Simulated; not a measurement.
# Na started in the widest void in rocksalt MgO, 65 atoms, charge 0

Wanted: path and barrier of the jump (PBEsol and HSE06).

Method: density functional theory, PAW datasets, plane waves.

### 1 The system as built

65 atoms (32 O, 32 Mg, 1 Na); a = 8.429 Å, b = 8.429 Å, c = 8.429 Å, α = 90.00°, β = 90.00°, γ = 90.00°. All atoms were shaken off their sites by about 0.02 Å along each axis. Defect site 1: (0.375, 0.375, 0.375). Starting moments add up to 1 μB.

Steps to follow: (2) PBEsol relaxation at the single k point (¼, ¼, ¼), on 1 × NVIDIA GB200 with 8 threads of Arm Neoverse-V2; (3) HSE06 single point at the single k point (¼, ¼, ¼), on 1 × NVIDIA GB200 with 8 threads of Arm Neoverse-V2; (4) PBEsol band at the single k point (¼, ¼, ¼), on 1 × NVIDIA GB200 with 8 threads of Arm Neoverse-V2; (5) HSE06 single point at the single k point (¼, ¼, ¼), on 1 × NVIDIA GB200 with 8 threads of Arm Neoverse-V2.

### 2 Relaxing the atoms with PBEsol

in.yaml

```yaml
crystal:
  lattice:
    - [8.428808, 0.000000, 0.000000]
    - [0.000000, 8.428808, 0.000000]
    - [0.000000, 0.000000, 8.428808]
  atoms:
    - { symbol: O, position: [0.246676, 0.001056, 0.997011] }
    - { symbol: O, position: [0.243294, 0.000486, 0.498876] }
    - { symbol: O, position: [0.247194, 0.500539, 0.000332] }
    - { symbol: O, position: [0.248978, 0.498908, 0.500647], spin: 0.111 }
    - { symbol: O, position: [0.755019, 0.002795, 0.995946] }
    - { symbol: O, position: [0.750839, 0.001757, 0.503062] }
    - { symbol: O, position: [0.750230, 0.498118, 0.000530] }
    - { symbol: O, position: [0.754156, 0.500310, 0.499941] }
    - { symbol: O, position: [0.001802, 0.247404, 0.999086] }
    - { symbol: O, position: [0.998541, 0.249954, 0.502506] }
    - { symbol: O, position: [0.999975, 0.751183, 0.999052] }
    - { symbol: O, position: [0.000803, 0.750922, 0.497367] }
    - { symbol: O, position: [0.500463, 0.248583, 0.000850] }
    - { symbol: O, position: [0.496440, 0.252223, 0.502393], spin: 0.111 }
    - { symbol: O, position: [0.499237, 0.752367, 0.995880] }
    - { symbol: O, position: [0.495873, 0.746783, 0.498434] }
    - { symbol: O, position: [0.004294, 0.004812, 0.249348] }
    - { symbol: O, position: [0.996871, 0.003193, 0.748224] }
    - { symbol: O, position: [0.000236, 0.499584, 0.251681] }
    - { symbol: O, position: [0.998653, 0.497846, 0.752227] }
    - { symbol: O, position: [0.500446, 0.998491, 0.249408] }
    - { symbol: O, position: [0.499118, 0.999247, 0.749323] }
    - { symbol: O, position: [0.500855, 0.499992, 0.250412], spin: 0.111 }
    - { symbol: O, position: [0.498737, 0.497233, 0.753038] }
    - { symbol: O, position: [0.251820, 0.253666, 0.248386], spin: 0.111 }
    - { symbol: O, position: [0.240420, 0.249503, 0.753294] }
    - { symbol: O, position: [0.247672, 0.752059, 0.252242] }
    - { symbol: O, position: [0.250548, 0.749255, 0.752391] }
    - { symbol: O, position: [0.749205, 0.247976, 0.252156] }
    - { symbol: O, position: [0.747038, 0.252419, 0.750606] }
    - { symbol: O, position: [0.750770, 0.750755, 0.248741] }
    - { symbol: O, position: [0.749171, 0.750710, 0.747615] }
    - { symbol: Mg, position: [0.998890, 0.997033, 0.000815] }
    - { symbol: Mg, position: [0.996709, 0.999992, 0.505216] }
    - { symbol: Mg, position: [0.999329, 0.495605, 0.997245] }
    - { symbol: Mg, position: [0.999333, 0.502319, 0.496331] }
    - { symbol: Mg, position: [0.497168, 0.997554, 0.999624] }
    - { symbol: Mg, position: [0.495328, 0.000893, 0.500096] }
    - { symbol: Mg, position: [0.499106, 0.497436, 0.004528] }
    - { symbol: Mg, position: [0.503237, 0.493203, 0.504589], spin: 0.111 }
    - { symbol: Mg, position: [0.248904, 0.249651, 0.000956] }
    - { symbol: Mg, position: [0.249676, 0.251234, 0.502523], spin: 0.111 }
    - { symbol: Mg, position: [0.251414, 0.749337, 0.998004] }
    - { symbol: Mg, position: [0.247492, 0.748010, 0.500942] }
    - { symbol: Mg, position: [0.752081, 0.251391, 0.001101] }
    - { symbol: Mg, position: [0.747215, 0.249232, 0.497609] }
    - { symbol: Mg, position: [0.748964, 0.750323, 0.995819] }
    - { symbol: Mg, position: [0.751903, 0.753571, 0.498683] }
    - { symbol: Mg, position: [0.250143, 0.998294, 0.249329] }
    - { symbol: Mg, position: [0.251514, 0.997933, 0.753512] }
    - { symbol: Mg, position: [0.250336, 0.496766, 0.253477], spin: 0.111 }
    - { symbol: Mg, position: [0.247862, 0.497304, 0.746588] }
    - { symbol: Mg, position: [0.748832, 0.004418, 0.249418] }
    - { symbol: Mg, position: [0.748889, 0.001696, 0.744857] }
    - { symbol: Mg, position: [0.751662, 0.503557, 0.251788] }
    - { symbol: Mg, position: [0.750581, 0.501698, 0.750524] }
    - { symbol: Mg, position: [0.999564, 0.254957, 0.250127] }
    - { symbol: Mg, position: [0.999178, 0.249796, 0.749030] }
    - { symbol: Mg, position: [0.999718, 0.753565, 0.250516] }
    - { symbol: Mg, position: [0.003028, 0.752157, 0.746689] }
    - { symbol: Mg, position: [0.502965, 0.248223, 0.252522], spin: 0.111 }
    - { symbol: Mg, position: [0.496649, 0.251882, 0.749769] }
    - { symbol: Mg, position: [0.502038, 0.747330, 0.248179] }
    - { symbol: Mg, position: [0.501409, 0.748743, 0.752740] }
    - { symbol: Na, position: [0.373473, 0.375203, 0.375250], spin: 0.111 }
  symmetry: { detect: false }
kpoints:
  mp_grid: { grid: [1, 1, 1], shift: [0.25, 0.25, 0.25] }
hamiltonian:
  xc: pbesol
magnetization:
  spin_polarized: true
scf:
  occupations: { method: fermi_dirac, width: 0.01 }
relax:
  f_tol: 0.03
  max_steps: 80
  escape_saddle: false
  adjacent_minimum: "off"
output:
  forces: true
  eigenvalues: true
  populations: true
```

Started as:

```console
$ dft run in.yaml --threads 8 --pin off --max-ram 118750MiB --runs-dir r --events-out ev --progress --plain --backend cuda --devices 0, --max-vram 170GiB
```

The log of this run was not kept. Its report gave:

```tsv
item	value
plane waves	11753
k points	1
bands	326
electrons	521
SCF iterations of the last step	6
free energy (eV)	-80694.4506
E at zero smearing (eV)	-80694.4491
Fermi energy (eV)	13.638
magnetisation (μB)	0.929
largest force (eV/Å)	0.019 on atom 14
```

Run time: 4.4 s. Hardware: 1 × NVIDIA GB200 with 8 threads of Arm Neoverse-V2, shared host; peak host memory 1.9 GiB.

The walk:

```tsv
accepted step	energy change (eV)	largest force component (eV/Å)	SCF cycles
1	0.000	4.558	12
2	-2.571	3.004	5
3	-4.972	0.728	6
4	-5.307	0.033	6
5	-5.307	0.033	4
6	-5.308	0.011	6
```

Largest shifts, less the median shift:

```tsv
atom	shift (Å)	dx	dy	dz
Mg51	0.398	-0.213	0.236	-0.240
Mg40	0.351	0.169	0.264	0.158
Mg42	0.344	-0.207	-0.210	0.177
Mg61	0.343	0.173	-0.185	-0.231
O25	0.168	-0.104	-0.110	-0.075
O14	0.151	0.105	-0.094	0.055
O23	0.142	0.069	0.085	-0.090
O4	0.141	-0.077	0.094	0.070
```

Neighbours of the placed atom Na65, before and after:

```tsv
atom	before (Å)	after (Å)	own shift (Å)
O25	1.801	1.965	0.167
O23	1.835	1.966	0.136
O4	1.818	1.966	0.141
O14	1.816	1.966	0.157
Mg51	1.783	2.177	0.392
Mg61	1.846	2.177	0.341
Mg42	1.825	2.178	0.348
Mg40	1.837	2.179	0.352
```

At the single k point (¼, ¼, ¼) the filled levels end at 13.605 eV and the empty ones begin at 13.671 eV, a spacing of 0.07 eV.

### 3 HSE06 on the final geometry

in.yaml

```yaml
crystal:
  lattice:
    - [8.428808, 0.000000, 0.000000]
    - [0.000000, 8.428808, 0.000000]
    - [0.000000, 0.000000, 8.428808]
  atoms:
    - { symbol: O, position: [0.249561, 0.998908, 0.998896] }
    - { symbol: O, position: [0.247390, 0.995274, 0.502258] }
    - { symbol: O, position: [0.247383, 0.502259, 0.995242] }
    - { symbol: O, position: [0.239966, 0.509716, 0.509763], spin: 0.111 }
    - { symbol: O, position: [0.749730, 0.999816, 0.999801] }
    - { symbol: O, position: [0.750550, 0.998958, 0.500035] }
    - { symbol: O, position: [0.750563, 0.500036, 0.998934] }
    - { symbol: O, position: [0.754265, 0.502201, 0.502207] }
    - { symbol: O, position: [0.998291, 0.250185, 0.998899] }
    - { symbol: O, position: [0.994664, 0.247997, 0.502254] }
    - { symbol: O, position: [0.999208, 0.750336, 0.999820] }
    - { symbol: O, position: [0.998328, 0.751182, 0.500020] }
    - { symbol: O, position: [0.501642, 0.247994, 0.995267] }
    - { symbol: O, position: [0.509042, 0.240669, 0.509661], spin: 0.111 }
    - { symbol: O, position: [0.499411, 0.751187, 0.998933] }
    - { symbol: O, position: [0.501590, 0.754861, 0.502201] }
    - { symbol: O, position: [0.998290, 0.998911, 0.250169] }
    - { symbol: O, position: [0.999194, 0.999813, 0.750339] }
    - { symbol: O, position: [0.994626, 0.502257, 0.247988] }
    - { symbol: O, position: [0.998322, 0.500042, 0.751175] }
    - { symbol: O, position: [0.501652, 0.995267, 0.247995] }
    - { symbol: O, position: [0.499427, 0.998957, 0.751155] }
    - { symbol: O, position: [0.509176, 0.509735, 0.240558], spin: 0.111 }
    - { symbol: O, position: [0.501602, 0.502205, 0.754882] }
    - { symbol: O, position: [0.239686, 0.240270, 0.240288], spin: 0.111 }
    - { symbol: O, position: [0.247367, 0.247965, 0.754908] }
    - { symbol: O, position: [0.247358, 0.754924, 0.247971] }
    - { symbol: O, position: [0.249543, 0.751213, 0.751202] }
    - { symbol: O, position: [0.754299, 0.247959, 0.247981] }
    - { symbol: O, position: [0.750576, 0.250157, 0.751185] }
    - { symbol: O, position: [0.750594, 0.751217, 0.250152] }
    - { symbol: O, position: [0.749688, 0.750310, 0.750298] }
    - { symbol: Mg, position: [0.999138, 0.999755, 0.999743] }
    - { symbol: Mg, position: [0.995010, 0.995635, 0.500581] }
    - { symbol: Mg, position: [0.994983, 0.500578, 0.995586] }
    - { symbol: Mg, position: [0.998572, 0.501701, 0.501700] }
    - { symbol: Mg, position: [0.499965, 0.995629, 0.995604] }
    - { symbol: Mg, position: [0.501081, 0.999193, 0.501692] }
    - { symbol: Mg, position: [0.501087, 0.501703, 0.999177] }
    - { symbol: Mg, position: [0.523516, 0.524085, 0.524123], spin: 0.111 }
    - { symbol: Mg, position: [0.247836, 0.248450, 0.999149] }
    - { symbol: Mg, position: [0.225329, 0.225928, 0.524295], spin: 0.111 }
    - { symbol: Mg, position: [0.248989, 0.754556, 0.995584] }
    - { symbol: Mg, position: [0.247859, 0.751010, 0.501715] }
    - { symbol: Mg, position: [0.753917, 0.249603, 0.995603] }
    - { symbol: Mg, position: [0.750399, 0.248471, 0.501702] }
    - { symbol: Mg, position: [0.749795, 0.750412, 0.999747] }
    - { symbol: Mg, position: [0.753882, 0.754512, 0.500556] }
    - { symbol: Mg, position: [0.247841, 0.999147, 0.248454] }
    - { symbol: Mg, position: [0.248972, 0.995624, 0.754518] }
    - { symbol: Mg, position: [0.225187, 0.524374, 0.225828], spin: 0.111 }
    - { symbol: Mg, position: [0.247864, 0.501711, 0.751021] }
    - { symbol: Mg, position: [0.753921, 0.995618, 0.249577] }
    - { symbol: Mg, position: [0.749819, 0.999740, 0.750427] }
    - { symbol: Mg, position: [0.750419, 0.501716, 0.248472] }
    - { symbol: Mg, position: [0.753886, 0.500574, 0.754489] }
    - { symbol: Mg, position: [0.998541, 0.248449, 0.248452] }
    - { symbol: Mg, position: [0.994999, 0.249598, 0.754515] }
    - { symbol: Mg, position: [0.994975, 0.754566, 0.249600] }
    - { symbol: Mg, position: [0.999137, 0.750419, 0.750406] }
    - { symbol: Mg, position: [0.523696, 0.225893, 0.225909], spin: 0.111 }
    - { symbol: Mg, position: [0.501096, 0.248481, 0.751009] }
    - { symbol: Mg, position: [0.501103, 0.751017, 0.248465] }
    - { symbol: Mg, position: [0.499947, 0.754505, 0.754487] }
    - { symbol: Na, position: [0.374219, 0.375005, 0.374777], spin: 0.111 }
  symmetry: { detect: false }
kpoints:
  mp_grid: { grid: [1, 1, 1], shift: [0.25, 0.25, 0.25] }
hamiltonian:
  xc: hse06
magnetization:
  spin_polarized: true
scf:
  occupations: { method: fermi_dirac, width: 0.01 }
output:
  forces: true
  eigenvalues: true
  populations: true
  eigenstates: { kpoints: [[0.25, 0.25, 0.25]], e_range: [-6.0, 6.0], localisation: true }
```

Started as:

```console
$ dft run in.yaml --threads 8 --pin off --max-ram 118750MiB --runs-dir r --events-out ev --progress --plain --backend cuda --devices 0, --max-vram 170GiB
```

Only the run's report was kept, not its log:

```tsv
item	value
plane waves	11753
k points	1
bands	326
electrons	521
SCF iterations	25
outer exchange loops	2
free energy (eV)	-81295.6913
E at zero smearing (eV)	-81295.6913
Fermi energy (eV)	14.180
magnetisation (μB)	1.000
largest force (eV/Å)	0.061 on atom 24
```

Run time: 18 s. Hardware: 1 × NVIDIA GB200 with 8 threads of Arm Neoverse-V2, shared host; peak host memory 2.8 GiB.

The program warns that the k points sampled are too few to trust the gap.

At the single k point (¼, ¼, ¼) the filled levels end at 13.964 eV and the empty ones begin at 14.397 eV, a spacing of 0.43 eV.

Frontier states and how far they spread:

```tsv
level (eV)	spin	filling	atoms sharing it	main element	its share	largest atom
0.00	up	1.00	57.3	O	0.53	–
0.43	down	0.00	59.8	O	0.53	–
```

Forces by HSE06 reach 0.06 eV/Å at most on these atoms (on O24).

### 4 Nudged elastic band for the jump

Edit in.yaml of step 3 so:

```diff
@@ -75,3 +75,3 @@
 hamiltonian:
-  xc: hse06
+  xc: pbesol
 magnetization:
@@ -80,6 +80,72 @@
   occupations: { method: fermi_dirac, width: 0.01 }
-output:
-  forces: true
-  eigenvalues: true
-  populations: true
-  eigenstates: { kpoints: [[0.25, 0.25, 0.25]], e_range: [-6.0, 6.0], localisation: true }
+neb:
+  images: 5
+  f_tol: 0.06
+  max_iterations: 90
+  relax_end_points: true
+  final_atoms:
+    - { symbol: O, position: [0.249561, 0.998908, 0.998896] }
+    - { symbol: O, position: [0.247390, 0.995274, 0.502258] }
+    - { symbol: O, position: [0.247383, 0.502259, 0.995242] }
+    - { symbol: O, position: [0.239966, 0.509716, 0.509763], spin: 0.111 }
+    - { symbol: O, position: [0.749730, 0.999816, 0.999801] }
+    - { symbol: O, position: [0.750550, 0.998958, 0.500035] }
+    - { symbol: O, position: [0.750563, 0.500036, 0.998934] }
+    - { symbol: O, position: [0.754265, 0.502201, 0.502207] }
+    - { symbol: O, position: [0.998291, 0.250185, 0.998899] }
+    - { symbol: O, position: [0.994664, 0.247997, 0.502254] }
+    - { symbol: O, position: [0.999208, 0.750336, 0.999820] }
+    - { symbol: O, position: [0.998328, 0.751182, 0.500020] }
+    - { symbol: O, position: [0.501642, 0.247994, 0.995267] }
+    - { symbol: O, position: [0.509042, 0.240669, 0.509661], spin: 0.111 }
+    - { symbol: O, position: [0.499411, 0.751187, 0.998933] }
+    - { symbol: O, position: [0.501590, 0.754861, 0.502201] }
+    - { symbol: O, position: [0.998290, 0.998911, 0.250169] }
+    - { symbol: O, position: [0.999194, 0.999813, 0.750339] }
+    - { symbol: O, position: [0.994626, 0.502257, 0.247988] }
+    - { symbol: O, position: [0.998322, 0.500042, 0.751175] }
+    - { symbol: O, position: [0.501652, 0.995267, 0.247995] }
+    - { symbol: O, position: [0.499427, 0.998957, 0.751155] }
+    - { symbol: O, position: [0.509176, 0.509735, 0.240558], spin: 0.111 }
+    - { symbol: O, position: [0.501602, 0.502205, 0.754882] }
+    - { symbol: O, position: [0.239686, 0.240270, 0.240288], spin: 0.111 }
+    - { symbol: O, position: [0.247367, 0.247965, 0.754908] }
+    - { symbol: O, position: [0.247358, 0.754924, 0.247971] }
+    - { symbol: O, position: [0.249543, 0.751213, 0.751202] }
+    - { symbol: O, position: [0.754299, 0.247959, 0.247981] }
+    - { symbol: O, position: [0.750576, 0.250157, 0.751185] }
+    - { symbol: O, position: [0.750594, 0.751217, 0.250152] }
+    - { symbol: O, position: [0.749688, 0.750310, 0.750298] }
+    - { symbol: Mg, position: [0.999138, 0.999755, 0.999743] }
+    - { symbol: Mg, position: [0.995010, 0.995635, 0.500581] }
+    - { symbol: Mg, position: [0.994983, 0.500578, 0.995586] }
+    - { symbol: Mg, position: [0.998572, 0.501701, 0.501700] }
+    - { symbol: Mg, position: [0.499965, 0.995629, 0.995604] }
+    - { symbol: Mg, position: [0.501081, 0.999193, 0.501692] }
+    - { symbol: Mg, position: [0.501087, 0.501703, 0.999177] }
+    - { symbol: Mg, position: [0.523516, 0.524085, 0.524123], spin: 0.111 }
+    - { symbol: Mg, position: [0.247836, 0.248450, 0.999149] }
+    - { symbol: Mg, position: [0.225329, 0.225928, 0.524295], spin: 0.111 }
+    - { symbol: Mg, position: [0.248989, 0.754556, 0.995584] }
+    - { symbol: Mg, position: [0.247859, 0.751010, 0.501715] }
+    - { symbol: Mg, position: [0.753917, 0.249603, 0.995603] }
+    - { symbol: Mg, position: [0.750399, 0.248471, 0.501702] }
+    - { symbol: Mg, position: [0.749795, 0.750412, 0.999747] }
+    - { symbol: Mg, position: [0.753882, 0.754512, 0.500556] }
+    - { symbol: Mg, position: [0.247841, 0.999147, 0.248454] }
+    - { symbol: Mg, position: [0.248972, 0.995624, 0.754518] }
+    - { symbol: Mg, position: [0.225187, 0.524374, 0.225828], spin: 0.111 }
+    - { symbol: Mg, position: [0.247864, 0.501711, 0.751021] }
+    - { symbol: Mg, position: [0.753921, 0.995618, 0.249577] }
+    - { symbol: Mg, position: [0.749819, 0.999740, 0.750427] }
+    - { symbol: Mg, position: [0.750419, 0.501716, 0.248472] }
+    - { symbol: Mg, position: [0.753886, 0.500574, 0.754489] }
+    - { symbol: Mg, position: [0.998541, 0.248449, 0.248452] }
+    - { symbol: Mg, position: [0.994999, 0.249598, 0.754515] }
+    - { symbol: Mg, position: [0.994975, 0.754566, 0.249600] }
+    - { symbol: Mg, position: [0.999137, 0.750419, 0.750406] }
+    - { symbol: Mg, position: [0.523696, 0.225893, 0.225909], spin: 0.111 }
+    - { symbol: Mg, position: [0.501096, 0.248481, 0.751009] }
+    - { symbol: Mg, position: [0.501103, 0.751017, 0.248465] }
+    - { symbol: Mg, position: [0.499947, 0.754505, 0.754487] }
+    - { symbol: Na, position: [0.374219, 0.375005, 0.624777], spin: 0.111 }
```

Started as:

```console
$ dft run in.yaml --threads 8 --pin off --max-ram 118750MiB --runs-dir r --events-out ev --progress --plain --backend cuda --devices 0, --max-vram 170GiB
```

The log of this run was not kept. Its report gave:

```tsv
item	value
plane waves	11753
k points	1
bands	326
electrons	521
SCF iterations of the last step	6
free energy (eV)	-80693.8205
E at zero smearing (eV)	-80693.8187
Fermi energy (eV)	13.624
magnetisation (μB)	0.915
largest force (eV/Å)	0.025 on atom 4
```

It took 26 s on 1 × NVIDIA GB200 with 8 threads of Arm Neoverse-V2, shared host; peak host memory 2.5 GiB.

The converged band, image by image:

```tsv
image	path (Å)	energy (eV)	Na65: x	y	z (Å)
0	0.00	0.000	3.154	3.161	3.159
1	0.48	0.133	3.155	3.160	3.450
2	0.97	0.436	3.155	3.161	3.790
3	1.45	0.630	3.157	3.162	4.215
4	1.93	0.436	3.158	3.163	4.639
5	2.42	0.134	3.158	3.164	4.980
6	2.90	0.000	3.159	3.164	5.271
```

At the highest image the nearest atoms to Na65 are O4 at 1.87 Å, O14 at 1.87 Å, Mg40 at 2.04 Å, Mg42 at 2.04 Å, O24 at 2.45 Å.

The barrier read from these images is 0.63 eV, at the single k point (¼, ¼, ¼) in a cell of 65 atoms.

(Continued in part 2 of 2.)
